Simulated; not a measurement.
# GeH2SO (SMILES [OH][Ge][SH]): BLYP/def2-SVPD

What is the vertical ionisation energy of GeH2SO at BLYP/def2-SVPD? 

Program for the calculation: unnamed code.

50 further runs of the same task are left out: 50 set aside as unsound or not needed. Runs told in other sessions of the task aren't counted.

## Step 1: The molecule

GeH2SO: 5 atoms, total charge 0, spin state singlet. SMILES: `[OH][Ge][SH]`. The shape is that of a PBE0-D4/def2-TZVP optimisation. This is one conformer, not always the lowest.

Bond lengths: O1–Ge2 1.782 Å, Ge2–S3 2.260 Å, O1–H4 0.961 Å, S3–H5 1.343 Å. Angles: O1–Ge2–S3 97.9°, Ge2–O1–H4 117.4°, Ge2–S3–H5 93.6°.

## Step 2: The energy at BLYP/def2-SVPD

The input, input.yaml:

```yaml
crystal:
  periodic: [false, false, false]
  atoms:
    - {symbol: O, position_ang: [-1.346000, -1.001300, 0.399800]}
    - {symbol: Ge, position_ang: [-0.897400, 0.628900, -0.164200]}
    - {symbol: S, position_ang: [1.343300, 0.336500, -0.206300]}
    - {symbol: H, position_ang: [-0.632500, -1.625200, 0.561400]}
    - {symbol: H, position_ang: [1.582700, 1.587400, -0.632100]}
basis:
  gaussian:
    orbitals: def2-SVPD
hamiltonian:
  xc: {name: BLYP}
accuracy: high
output: {orbitals: {seedname: orbitals}}
```

Run with:

```bash
$ dft run input.yaml --threads 1 --pin off --max-ram 2610MiB --events-out events.jsonl --progress --plain --runs-dir runs
```

Standard output:

```text
Warning: RAYON_NUM_THREADS=1 ignored (pool sized by the plan → 1); use --threads N
Functional definition: BLYP
  name "BLYP"
  parameter beta = 0.0042
  parameter a = 0.04918
  parameter b = 0.132
  parameter c = 0.2533
  parameter d = 0.349
  exchange = b88_x(beta = beta)
  correlation = lyp_c(a = a, b = b, c = c, d = d)
1966 factors; integrals over basis functions are off by at most 4.4e-9 eV
mean field evaluation 1: about -69415.5389 eV, gradient 6.9e1 eV
mean field evaluation 2: about -69319.7549 eV, gradient 1.9e2 eV
mean field evaluation 4: about -69422.3857 eV, gradient 2.4e1 eV
mean field evaluation 8: about -69424.2672 eV, gradient 4.1e-1 eV
mean field evaluation 16: about -69424.2655 eV, gradient 1.6e-4 eV
mean field -69424.26550883 eV, -2551.2946999921 hartree, gradient 1.2e-8 eV, S^2 0.000000; 0 other end points of the search recorded, 0 dependent functions left out
reference -69424.26555331 eV, -2551.2947016267 hartree; 29, 29 occupied and 75, 75 virtual orbitals, 1966 factors
Total energy: -69424.26555331 eV, -2551.2947016267 hartree
```

Wall time 8.1 s (1 thread of Arm Neoverse V2, shared host); peak memory 0.26 GiB.

## Step 3: The doublet cation, same level

The input, run.yaml:

```yaml
crystal:
  periodic: [false, false, false]
  atoms:
    - {symbol: O, position_ang: [-1.346000, -1.001300, 0.399800]}
    - {symbol: Ge, position_ang: [-0.897400, 0.628900, -0.164200]}
    - {symbol: S, position_ang: [1.343300, 0.336500, -0.206300]}
    - {symbol: H, position_ang: [-0.632500, -1.625200, 0.561400]}
    - {symbol: H, position_ang: [1.582700, 1.587400, -0.632100]}
basis:
  gaussian:
    orbitals: def2-SVPD
total_charge: 1
magnetization:
  spin_polarized: true
  initial_magnetization: 1
hamiltonian:
  xc: {name: BLYP}
accuracy: high
output:
  orbitals: {seedname: orbitals}
```

Run with:

```bash
$ dft run run.yaml --threads 1 --pin off --max-ram 2610MiB --events-out events.jsonl --progress --plain --runs-dir runs
```

Standard output:

```text
Warning: RAYON_NUM_THREADS=1 ignored (pool sized by the plan → 1); use --threads N
[... 9 set-up lines as earlier in the session ...]
1965 factors; integrals over basis functions are off by at most 4.4e-9 eV
mean field evaluation 1: about -69394.3158 eV, gradient 7.2e1 eV
mean field evaluation 2: about -69194.3657 eV, gradient 1.5e2 eV
mean field evaluation 4: about -69403.9414 eV, gradient 3.8e1 eV
mean field evaluation 8: about -69414.5212 eV, gradient 5.6e0 eV
mean field evaluation 16: about -69414.8031 eV, gradient 1.1e-2 eV
mean field evaluation 32: about -69414.8033 eV, gradient 1.3e-5 eV
mean field evaluation 64: about -69414.7657 eV, gradient 1.1e0 eV
mean field -69414.80331613 eV, -2550.9469708242 hartree, gradient 4.9e-8 eV, S^2 0.753623; 5 other end points of the search recorded, 0 dependent functions left out
reference -69414.80336462 eV, -2550.9469726063 hartree; 29, 28 occupied and 75, 76 virtual orbitals, 1965 factors
Total energy: -69414.80336462 eV, -2550.9469726063 hartree
```

Run time: 53 s. Hardware: 1 thread of Arm Neoverse V2, shared host; peak memory 0.34 GiB.

## Step 4: Outcome

Level: BLYP/def2-SVPD.

```
                                          quantity           value
                      singlet GeH2SO: total energy  -2551.29470 Eh
                       singlet GeH2SO: HOMO energy        -6.31 eV
                       singlet GeH2SO: LUMO energy        -2.74 eV
                     singlet GeH2SO: HOMO–LUMO gap         3.57 eV
                      doublet cation: total energy  -2550.94697 Eh
doublet cation: HOMO energy (highest over α and β)       -12.73 eV
 doublet cation: LUMO energy (lowest over α and β)       -12.65 eV
                              doublet cation: ⟨S²⟩           0.754
vertical ionisation energy (to the doublet cation)        9.462 eV
```

In words: Removing an electron at fixed nuclei costs 9.46 eV (218 kcal/mol). −ε(HOMO) before ionisation, 6.31 eV, is 3.15 eV below this ionisation energy.
